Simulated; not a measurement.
# MgTi7N8: relaxing cell and atoms

Aim: for MgTi7N8, 3 runs in a chain (relaxing cell and atoms).

Program: an electronic-structure code. Level of theory: DFT PBE, scalar-relativistic, plane waves, PAW. These are calculated values, not measurements.

### Step 1. The system as given

It takes space group Cmmm (No. 65, orthorhombic). The conventional cell has a = 11.993 Å, b = 11.993 Å, c = 4.240 Å, α = 90.00°, β = 90.00°, γ = 90.00°. Ti (site symmetry m) is surrounded by 6 N at 2.12 Å. Around Ti (site symmetry m2m) lie 6 N at 2.12 Å. Mg (site symmetry 2mm) is surrounded by 6 N at 2.12 Å. Around Ti (site symmetry 2mm) lie 6 N at 2.12 Å. N (site symmetry m2m) is surrounded by 4 Ti at 2.12 Å and 2 Mg at 2.12 Å. N (site symmetry 2mm) has 4 Ti at 2.12 Å and 2 Mg at 2.12 Å as nearest neighbours. Only part of the 12 independent sites is listed.

As a file:

```cif
data_structure
_symmetry_space_group_name_H-M 'P 1'
_symmetry_Int_Tables_number 1
_cell_length_a 8.4800
_cell_length_b 8.4800
_cell_length_c 4.2400
_cell_angle_alpha 90.000
_cell_angle_beta 90.000
_cell_angle_gamma 90.000
_cell_volume 304.90
loop_
_atom_site_label
_atom_site_type_symbol
_atom_site_fract_x
_atom_site_fract_y
_atom_site_fract_z
_atom_site_occupancy
Ti1 Ti 0.00000 0.00000 0.00000 1
Ti2 Ti 0.00000 0.25000 0.50000 1
Ti3 Ti 0.25000 0.00000 0.50000 1
Mg1 Mg 0.25000 0.25000 0.00000 1
Ti4 Ti 0.00000 0.50000 0.00000 1
Ti5 Ti 0.00000 0.75000 0.50000 1
Ti6 Ti 0.25000 0.50000 0.50000 1
Ti7 Ti 0.25000 0.75000 0.00000 1
Mg2 Mg 0.50000 0.00000 0.00000 1
Ti8 Ti 0.50000 0.25000 0.50000 1
Ti9 Ti 0.75000 0.00000 0.50000 1
Ti10 Ti 0.75000 0.25000 0.00000 1
Ti11 Ti 0.50000 0.50000 0.00000 1
Ti12 Ti 0.50000 0.75000 0.50000 1
Ti13 Ti 0.75000 0.50000 0.50000 1
Ti14 Ti 0.75000 0.75000 0.00000 1
N1 N 0.25000 0.00000 0.00000 1
N2 N 0.25000 0.25000 0.50000 1
N3 N 0.50000 0.00000 0.50000 1
N4 N 0.50000 0.25000 0.00000 1
N5 N 0.25000 0.50000 0.00000 1
N6 N 0.25000 0.75000 0.50000 1
N7 N 0.50000 0.50000 0.50000 1
N8 N 0.50000 0.75000 0.00000 1
N9 N 0.75000 0.00000 0.00000 1
N10 N 0.75000 0.25000 0.50000 1
N11 N 0.00000 0.00000 0.50000 1
N12 N 0.00000 0.25000 0.00000 1
N13 N 0.75000 0.50000 0.00000 1
N14 N 0.75000 0.75000 0.50000 1
N15 N 0.00000 0.50000 0.50000 1
N16 N 0.00000 0.75000 0.00000 1
```

### Step 2. Relaxing cell and atoms: MgTi7N8, no spin

input.yaml reads:

```yaml
crystal:
  lattice:
    - [8.48, 0.0, 0.0]
    - [0.0, 8.48, 0.0]
    - [0.0, 0.0, 4.24]
  atoms:
    - { symbol: Ti, position: [0.0, 0.0, 0.0] }
    - { symbol: Ti, position: [0.0, 0.25, 0.5] }
    - { symbol: Ti, position: [0.25, 0.0, 0.5] }
    - { symbol: Mg, position: [0.25, 0.25, 0.0] }
    - { symbol: Ti, position: [0.0, 0.5, 0.0] }
    - { symbol: Ti, position: [0.0, 0.75, 0.5] }
    - { symbol: Ti, position: [0.25, 0.5, 0.5] }
    - { symbol: Ti, position: [0.25, 0.75, 0.0] }
    - { symbol: Mg, position: [0.5, 0.0, 0.0] }
    - { symbol: Ti, position: [0.5, 0.25, 0.5] }
    - { symbol: Ti, position: [0.75, 0.0, 0.5] }
    - { symbol: Ti, position: [0.75, 0.25, 0.0] }
    - { symbol: Ti, position: [0.5, 0.5, 0.0] }
    - { symbol: Ti, position: [0.5, 0.75, 0.5] }
    - { symbol: Ti, position: [0.75, 0.5, 0.5] }
    - { symbol: Ti, position: [0.75, 0.75, 0.0] }
    - { symbol: "N", position: [0.25, 0.0, 0.0] }
    - { symbol: "N", position: [0.25, 0.25, 0.5] }
    - { symbol: "N", position: [0.5, 0.0, 0.5] }
    - { symbol: "N", position: [0.5, 0.25, 0.0] }
    - { symbol: "N", position: [0.25, 0.5, 0.0] }
    - { symbol: "N", position: [0.25, 0.75, 0.5] }
    - { symbol: "N", position: [0.5, 0.5, 0.5] }
    - { symbol: "N", position: [0.5, 0.75, 0.0] }
    - { symbol: "N", position: [0.75, 0.0, 0.0] }
    - { symbol: "N", position: [0.75, 0.25, 0.5] }
    - { symbol: "N", position: [0.0, 0.0, 0.5] }
    - { symbol: "N", position: [0.0, 0.25, 0.0] }
    - { symbol: "N", position: [0.75, 0.5, 0.0] }
    - { symbol: "N", position: [0.75, 0.75, 0.5] }
    - { symbol: "N", position: [0.0, 0.5, 0.5] }
    - { symbol: "N", position: [0.0, 0.75, 0.0] }
scf:
  occupations: { method: methfessel_paxton, width: 0.1 }
output:
  forces: true
  stress: true
  eigenvalues: true
  write_density: true
  write_potential: true
  elf: true
  volumetric_format: npy
kpoints:
  mp_grid: { grid: [4, 4, 8] }
hamiltonian:
  xc: pbe
relax:
  f_tol: 0.01
  adjacent_minimum: "off"
  cell: { stress_tol: 0.05, fix: [shape] }
```

On the command line:

```console
$ dft run input.yaml --threads 4 --pin off --max-ram 14336MiB --backend cpu --events-out ev --progress --plain --runs-dir out
```

Standard output:

```text
Warning: RAYON_NUM_THREADS=4 ignored (pool sized by the plan → 4); use --threads N
Engine: dft, x86_64-unknown-linux-gnu
Pseudopotentials: kind: paw
Pseudopotential: Ti, paw, valence charge 12, recommended cutoff 420 eV (normal), Ti.paw
Pseudopotential: Mg, paw, valence charge 10, recommended cutoff 420 eV (normal), Mg.paw
Pseudopotential: N, paw, valence charge 5, recommended cutoff 420 eV (normal), N.paw
Functional definition: PBE
  parameter kappa = 0.804
  parameter beta = 0.06672455060314922
  exchange = pbe_x(kappa = kappa, mu = beta*pi^2/3)
  correlation = pbe_c(beta = beta)
Crystal: 32 atoms, lattice volume = 304.900 Å³
Basis set: ecut = 420 eV, 5919 PW (Γ), exchange–correlation on 120×120×60 points (8 copies of the dense FFT grid, shifted against one another)
Bands: 166, of which v1, the nominal top of the filled ones, is band 134 counted from 1 (133 counted from 0)
Symmetry: 8 space group operations
Space group: Cmmm (ITA 65), of the structure as read, at distance tolerance 6.7e-5 Å
k-points: 35 of 128
Non-local potential: Ti, projectors of the file, l = 0: 3, l = 1: 2, l = 2: 3, l = 3: 1
Non-local potential: Mg, projectors of the file, l = 0: 3, l = 1: 2, l = 2: 1
Non-local potential: N, projectors of the file, l = 0: 2, l = 1: 2, l = 2: 1
PAW form: soft (Blöchl's): semilocal exchange-correlation on the pseudo side does not see the compensation charge
PAW one-centre angular grid: Ti, 590 points (default); XC on 64 Gauss nodes
PAW one-centre angular grid: Mg, 110 points (default); XC on 64 Gauss nodes
PAW one-centre angular grid: N, 110 points (default); XC on 64 Gauss nodes
Initial density: superposition of atomic densities (neutral atoms: chi_scale 0, normalization atom), corrected by the library's trained network
Initial wavefunctions: pseudopotential atomic-orbital guess
Functional: x = pbe(κ = 0.804, μ = 0.2195149727645171), c = pbe(β = 0.06672455060314922)
SCF iter   1: F=—  HF=-45038.921781 eV  |F-HF|=—  |Δ(HF+E_count)|=         —  Δρ=4.69e-3  dr2=9.24e-2  ethr=1.77e-3  ⟨swp⟩=4.0  Hψ=20519  notcnv=0
preconditioner: auto → Kerker (q_TF=auto, 2.670 Å⁻¹)  [metal: Δε(μ)=0.001 eV  Ē_g=8.364 eV  σ=0.100 eV  W_gap=0.01  n_scr=86 (ndim 8)  ℏωp=25.2 eV  f_vac=0.000  D(μ)=10.38/eV (n_scr^D=78)]
SCF iter   2: F=—  HF=-45038.908869 eV  |F-HF|=—  |Δ(HF+E_count)|=   1.29e-2  S|Δr|=    0.00e0  Δρ=2.34e-3  dr2=2.90e-2  ethr=3.45e-5  ⟨swp⟩=1.5  Hψ=6722  notcnv=0  defer=1
SCF iter   3: F=—  HF=-45038.905079 eV  |F-HF|=—  |Δ(HF+E_count)|=   3.79e-3  S|Δr|=    0.00e0  Δρ=4.33e-4  dr2=2.16e-3  ethr=1.08e-5  ⟨swp⟩=2.0  Hψ=6570  notcnv=0  defer=1
SCF iter   4: F=—  HF=-45038.904678 eV  |F-HF|=—  |Δ(HF+E_count)|=   4.01e-4  S|Δr|=    0.00e0  Δρ=1.60e-4  dr2=3.49e-4  ethr=8.06e-7  ⟨swp⟩=2.0  Hψ=7536  notcnv=0  defer=1
SCF iter   5: F=—  HF=-45038.904613 eV  |F-HF|=—  |Δ(HF+E_count)|=   6.47e-5  S|Δr|=    0.00e0  Δρ=6.08e-5  dr2=5.44e-5  ethr=1.30e-7  ⟨swp⟩=2.0  Hψ=7116  notcnv=0  defer=1
SCF iter   6: F=—  HF=-45038.900731 eV  |F-HF|=—  |Δ(HF+E_count)|=   3.88e-3  S|Δr|=    0.00e0  Δρ=3.15e-5  dr2=5.64e-6  ethr=2.03e-8  ⟨swp⟩=2.0  Hψ=10276  notcnv=0  defer=1
SCF iter   7: F=—  HF=-45038.900731 eV  |F-HF|=—  |Δ(HF+E_count)|=   6.26e-7  S|Δr|=    0.00e0  Δρ=1.10e-5  dr2=6.79e-7  ethr=2.11e-9  ⟨swp⟩=2.0  Hψ=9801  notcnv=0  defer=1
SCF iter   8: F=-45038.900731 eV  HF=-45038.900731 eV  |F-HF|=5.98e-8  |Δ(HF+E_count)|=   1.04e-7  S|Δr|=    0.00e0  Δρ=3.50e-6  dr2=8.07e-8  ethr=3.73e-11  ⟨swp⟩=13.4  Hψ=39833  notcnv=0
SCF 1 converged in 8 iterations: F = -45038.900731 eV  dr2 = 8.07e-8
relax step   1: F+E_penalty+E_count = -45038.90073051 eV  Δ(F+E_penalty+E_count) = +0.000e0 eV  max|allowed force component| = 5.343e-1 eV/Å  Δτ_max = 0.0000 Å  P = +1.811 GPa  Ω = 304.900 Å³  fix = [alpha, beta, gamma, b/a, c/a]  reactions: c/a -0.831 GPa; gamma +0.049 GPa/rad  (8 SCF iters, dr2 threshold 1.00e-7 eV, accepted)
[... 14 lines left out ...]
relax step   2: F+E_penalty+E_count = -45038.95540505 eV  Δ(F+E_penalty+E_count) = -5.467e-2 eV  max|allowed force component| = 1.743e-1 eV/Å  Δτ_max = 0.0347 Å  P = +0.501 GPa  Ω = 306.513 Å³  energy of the carried Pulay correction = -4.876e-3 eV  fix = [alpha, beta, gamma, b/a, c/a]  reactions: c/a -0.854 GPa; gamma +0.017 GPa/rad  (6 SCF iters, dr2 threshold 3.20e-6 eV, accepted)
[... 22 lines left out ...]
relax step   4: F+E_penalty+E_count = -45038.96588926 eV  Δ(F+E_penalty+E_count) = -5.054e-4 eV  max|allowed force component| = 1.457e-2 eV/Å  Δτ_max = 0.0027 Å  P = -0.029 GPa  Ω = 307.252 Å³  energy of the carried Pulay correction = -7.103e-3 eV  fix = [alpha, beta, gamma, b/a, c/a]  reactions: c/a -0.897 GPa; gamma +0.027 GPa/rad  (7 SCF iters, dr2 threshold 6.47e-8 eV, accepted)
[... 22 lines left out ...]
relax step   6: F+E_penalty+E_count = -45038.97328085 eV  Δ(F+E_penalty+E_count) = -6.990e-3 eV  max|allowed force component| = 6.159e-3 eV/Å  Δτ_max = 0.0000 Å  P = +0.051 GPa  Ω = 307.199 Å³  fix = [alpha, beta, gamma, b/a, c/a]  reactions: c/a -0.898 GPa; gamma +0.027 GPa/rad  stress off target by 5.09e-2 GPa on what of the cell is left free  SCF on the basis re-selected at this cell (its energy is not comparable with the rows above)  (5 SCF iters)
[... 24 lines left out ...]
relax step   8: F+E_penalty+E_count = -45038.97359171 eV  Δ(F+E_penalty+E_count) = -4.722e-4 eV  max|allowed force component| = 1.754e-3 eV/Å  Δτ_max = 0.0000 Å  P = -0.005 GPa  Ω = 307.264 Å³  fix = [alpha, beta, gamma, b/a, c/a]  reactions: c/a -0.899 GPa; gamma +0.027 GPa/rad  stress off target by 5.46e-3 GPa on what of the cell is left free  SCF on the basis re-selected at this cell (its energy is not comparable with the rows above)  (8 SCF iters)
[... 1 line left out ...]
SCF converged after 8 iterations
Stability not checked: this state was not tested for a lower state beside it, because cold or Methfessel-Paxton smearing, or corrected tetrahedra, fill the levels in a way that the test cannot read (fill_not_monotonic; see scf.lower_state_search)
Free energy (F): -45038.973592 eV
Harris-Foulkes:  -45038.973592 eV  (|F-HF|=2.18e-11)
Internal energy: -45038.973290 eV  (E = F + TS)
E sigma→0 (E₀):  -45038.973516 eV
Entropy (-TS):   -0.000302 eV (-0.009 meV/atom)
Fermi energy:    16.184773 eV
--- Per-component energies (eV) ---
  E_band       = -1921.599576
  E_kinetic    = 6101.694301
  E_local      = -14166.916046  (includes V_loc(G=0)·N_el)
  E_nonlocal   = 993.632475
  E_hartree    = 5463.285561
  E_xc         = -2418.379220
  E_vxc        = -3051.767455  (∫ρ·V_xc dr)
  E_paw        = -17269.590906  (= ΣΔE_a)
  E_vpaw       = -2724.816802  (= ΣTr[D̂ρ^β])
  E_aug_tail   = 0.003230  (compensation charges beyond the density's cutoff)
  E_ewald      = -23742.702684
  E_smearing   = -0.000302  (= −TS)
  E_closure    = 0.000000  (closes the sum)
  Σ components = -45038.973592   (vs F -45038.973592, Δ=0.00e0)
--- Forces (eV/Å), atoms counted from 1 ---
  atom   1  Ti    -0.00048647    -0.00029651     0.00000000
  atom   2  Ti     0.00062765    -0.00019062     0.00000000
  atom   3  Ti     0.00175366     0.00175366     0.00000000
  atom   4  Mg     0.00001487    -0.00001487     0.00000000
  atom   5  Ti     0.00099706    -0.00099706     0.00000000
  atom   6  Ti     0.00024224     0.00024224     0.00000000
  atom   7  Ti     0.00019062    -0.00062765     0.00000000
  atom   8  Ti    -0.00029651    -0.00048647     0.00000000
  atom   9  Mg    -0.00001487     0.00001487     0.00000000
  atom  10  Ti    -0.00175366    -0.00175366     0.00000000
  atom  11  Ti    -0.00062765     0.00019062     0.00000000
  atom  12  Ti     0.00048647     0.00029651     0.00000000
  atom  13  Ti     0.00029651     0.00048647     0.00000000
  atom  14  Ti    -0.00019062     0.00062765     0.00000000
  atom  15  Ti    -0.00024224    -0.00024224     0.00000000
  atom  16  Ti    -0.00099706     0.00099706     0.00000000
  atom  17  N      0.00006725     0.00006725     0.00000000
  atom  18  N      0.00140680    -0.00140680     0.00000000
  atom  19  N     -0.00140680     0.00140680     0.00000000
  atom  20  N     -0.00006725    -0.00006725     0.00000000
  atom  21  N     -0.00102608     0.00158231     0.00000000
  atom  22  N      0.00047570    -0.00059240     0.00000000
  atom  23  N     -0.00047570     0.00059240     0.00000000
  atom  24  N      0.00102608    -0.00158231     0.00000000
  atom  25  N      0.00158231    -0.00102608     0.00000000
  atom  26  N      0.00059240    -0.00047570     0.00000000
  atom  27  N     -0.00059240     0.00047570     0.00000000
  atom  28  N     -0.00158231     0.00102608     0.00000000
  atom  29  N      0.00020863     0.00020863     0.00000000
  atom  30  N     -0.00044549     0.00044549     0.00000000
  atom  31  N      0.00044549    -0.00044549     0.00000000
  atom  32  N     -0.00020863    -0.00020863     0.00000000
  max |Σ_I F_I| component: 4.34e-18 eV/Å
--- Stress (GPa, compression-positive) ---
        0.443945      -0.026684       0.000000
       -0.026684       0.443945       0.000000
        0.000000       0.000000      -0.904255
  P = ⅓ Tr σ = -0.0055 GPa (-0.055 kbar)
--- Band table (eV; the first three rows and the last of 35) ---
[... 4 lines left out ...]
--- Relaxed structure (6 steps of the walk, 6 accepted, 2 SCFs on fresh bases) ---
  F+E_penalty+E_count = -45038.97359171 eV   max|allowed force component| = 1.754e-3 eV/Å   (the final SCF, on the basis selected at the relaxed cell)
  cell:  # Å, volume = 307.2640 Å³
    - [8.501859158173621, -3.2862560480044e-114, 0.0]
    - [-3.2862560480044e-114, 8.501859158173621, 0.0]
    - [0.0, 0.0, 4.250929579086811]
  atoms:
    - { symbol: Ti, position: [0.00010409131208809791, 0.00022394738295287512, 0.0] }
    - { symbol: Ti, position: [0.0017196050808204338, 0.24861211961474122, 0.49999999999999994] }
    - { symbol: Ti, position: [0.25007301671323307, 7.301671323314987e-5, 0.49999999999999994] }
    - { symbol: Mg, position: [0.25218316301786253, 0.2478168369821374, 0.0] }
    - { symbol: Ti, position: [0.00010367192744973926, 0.49989632807255024, 0.0] }
    - { symbol: Ti, position: [0.0015366680953386987, 0.7515366680953386, 0.49999999999999994] }
    - { symbol: Ti, position: [0.2513878803852587, 0.4982803949191796, 0.49999999999999994] }
    - { symbol: Ti, position: [0.25022394738295284, 0.750104091312088, 0.0] }
    - { symbol: Mg, position: [0.49781683698213736, 0.0021831630178625818, 0.0] }
    - { symbol: Ti, position: [0.49992698328676677, 0.24992698328676682, 0.49999999999999994] }
    - { symbol: Ti, position: [0.7482803949191795, 0.0013878803852587329, 0.49999999999999994] }
    - { symbol: Ti, position: [0.7498959086879118, 0.24977605261704713, 0.0] }
    - { symbol: Ti, position: [0.499776052617047, 0.49989590868791184, 0.0] }
    - { symbol: Ti, position: [0.4986121196147412, 0.7517196050808203, 0.49999999999999994] }
    - { symbol: Ti, position: [0.7484633319046613, 0.49846333190466124, 0.49999999999999994] }
    - { symbol: Ti, position: [0.7498963280725502, 0.7501036719274495, 0.0] }
    - { symbol: N, position: [0.24619633549186776, -0.0038036645081322333, 0.0] }
    - { symbol: N, position: [0.25009801099662926, 0.24990198900337066, 0.49999999999999994] }
    - { symbol: N, position: [0.49990198900337074, 9.801099662925183e-5, 0.49999999999999994] }
    - { symbol: N, position: [0.5038036645081321, 0.2538036645081322, 0.0] }
    - { symbol: N, position: [0.2506206805964558, 0.5009614414193071, 0.0] }
    - { symbol: N, position: [0.2495510402749118, 0.7494140022187987, 0.49999999999999994] }
    - { symbol: N, position: [0.5004489597250881, 0.500585997781201, 0.49999999999999994] }
    - { symbol: N, position: [0.4993793194035441, 0.7490385585806927, 0.0] }
    - { symbol: N, position: [0.750961441419307, 0.0006206805964559154, 0.0] }
    - { symbol: N, position: [0.7505859977812012, 0.2504489597250882, 0.49999999999999994] }
    - { symbol: N, position: [-0.0005859977812011916, -0.0004489597250881687, 0.49999999999999994] }
    - { symbol: N, position: [-0.0009614414193071505, 0.24937931940354405, 0.0] }
    - { symbol: N, position: [0.7494446729531049, 0.4994446729531049, 0.0] }
    - { symbol: N, position: [0.7504500430623434, 0.7495499569376562, 0.49999999999999994] }
    - { symbol: N, position: [-0.0004500430623435815, 0.5004500430623435, 0.49999999999999994] }
    - { symbol: N, position: [0.000555327046894888, 0.750555327046895, 0.0] }
```

Run time: 4.9 min. Hardware: 4 threads of Intel Xeon Platinum 8488C (Sapphire Rapids), shared host; peak memory 2.3 GiB.

Relaxation path:

| step | E - E(step 1) (eV/cell) | largest force component (eV/Å) | pressure (GPa) | volume (Å³) |
| --- | --- | --- | --- | --- |
| 1 | 0.0000 | 0.5343 | 1.81 | 304.90 |
| 2 | -0.0547 | 0.1743 | 0.50 | 306.51 |
| 3 | -0.0647 | 0.0322 | 0.00 | 307.22 |
| 4 | -0.0652 | 0.0146 | -0.03 | 307.25 |
| 5 | -0.0656 | 0.0062 | 0.01 | 307.20 |
| 6 | -0.0725 | 0.0062 | 0.05 | 307.20 |
| 7 | -0.0724 | 0.0018 | -0.01 | 307.26 |
| 8 | -0.0729 | 0.0018 | -0.01 | 307.26 |

Step 1 is the start. Steps 6, 8 each repeat the geometry before them on a plane-wave basis chosen anew, so the energy can jump there without any move.

|  | before | after | change |
| --- | --- | --- | --- |
| a (Å) | 8.480 | 8.502 | +0.3 % |
| b (Å) | 8.480 | 8.502 | +0.3 % |
| c (Å) | 4.240 | 4.251 | +0.3 % |
| volume (Å³/atom) | 9.53 | 9.60 | +0.8 % |
| shortest distance (Å) | 2.120 | 2.093 | -1.3 % |
| space group (0.01 Å) | Cmmm | Cmmm | same |

Forces and stress were held to the start's 8 operations: a distortion of lower symmetry was not tested.

Density in a lattice plane of the grid's cell (edges 8.50 and 8.50 Å, at 0.000 of the third edge), which holds Ti and Mg and N.

Ten even steps from ' ' (0.14 e/Å³) to '@' (29.17 e/Å³):
```
::..                  ..::                    ..
                                                
                                                
          ..::..                  ..::..        
....      ::--::      ....        ::--::        
          ..::..                  ..::..        
                                                
                                                
::..                  ..::..                  ..
--::      ....        ::--::        ....      ::
::..                  ..::..                  ..
                                                
                                                
            ::                    ..::..        
..        --@@==        ....      ::--::      ..
          ..--..                  ..::..        
                                                
                                                
::..                  ..::..                  ..
--::      ....        ==@@==      ......      ::
```
Columns run along the first of these edges and rows up along the second, over one cell in 24 and 20 even steps from the bottom left corner. Atoms in the plane (fractional): Ti at (0.00, 0.00), Mg at (0.25, 0.25), Ti at (0.00, 0.50), Ti at (0.25, 0.75), Mg at (0.50, 0.00), Ti at (0.75, 0.25), Ti at (0.50, 0.50), Ti at (0.75, 0.75), N at (0.25, 1.00), N at (0.50, 0.25), N at (0.25, 0.50), N at (0.50, 0.75), N at (0.75, 0.00), N at (1.00, 0.25), N at (0.75, 0.50), N at (0.00, 0.75).

ELF in the same plane.

Ten even steps from ' ' (0.00) to '@' (0.82):
```
**##----@@@@##@@@@==  ======  ==@@@@%%@@@@::--##
--::..::++##%%##++::..........::++######++::..::
####++::..::--::....++%%@@%%++....::--::..::++**
##@@%%::--##**##--::@@@@%%@@@@::==##**##--::%%@@
  **@@--++++  ==++::@@**  **@@::++==  ++++--@@**
%%@@%%::--##**##--::@@@@%%@@@@::==##**##--::%%@@
####++::..::--::..::++##%%##++::..::--::..::++##
--::..::++######++::..::--::..::++**##**++::..::
**##--::%%@@##@@%%::--##**##--::%%@@##@@%%::==##
  ++++--@@**..**@@::++==  ++++::@@**  **@@::++++
**##==::@@@@%%@@%%::--##**##--::%%@@##@@%%::--##
--::....++%%@@%%++....::--::..::++######++::..::
####++::          ::++##%%##**::..::--::..::++##
%%@@@@==  ======  --@@@@##@@@@----##**##----%%@@
  ##@@==..==::==::--@@##..++@@--++==  ++++--@@**
##@@@@==  ======..--@@@@%%@@@@::--##**##----%%@@
####++::......    ..++%%%%%%++....::--::..::++##
--::..::++%%%%%%++..    ..  ..::++######++::..::
**##----@@@@%%@@@@--..======  ==@@@@##@@@@----##
  ++++--@@++  ##@@==::==::==..==@@**  **@@--++++
```
Columns run along the first of these edges and rows up along the second, over one cell in 24 and 20 even steps from the bottom left corner. Atoms in the plane (fractional): Ti at (0.00, 0.00), Mg at (0.25, 0.25), Ti at (0.00, 0.50), Ti at (0.25, 0.75), Mg at (0.50, 0.00), Ti at (0.75, 0.25), Ti at (0.50, 0.50), Ti at (0.75, 0.75), N at (0.25, 1.00), N at (0.50, 0.25), N at (0.25, 0.50), N at (0.50, 0.75), N at (0.75, 0.00), N at (1.00, 0.25), N at (0.75, 0.50), N at (0.00, 0.75).

Both are smooth fields of the valence electrons: close to the nuclei they are not physical.

Outside the cores ELF peaks at 0.84 in the shell around N, 0.6 Å from N; 0.83 on the N–Mg line, 0.8 Å from N.

(Part 1 of 3 ends here.)
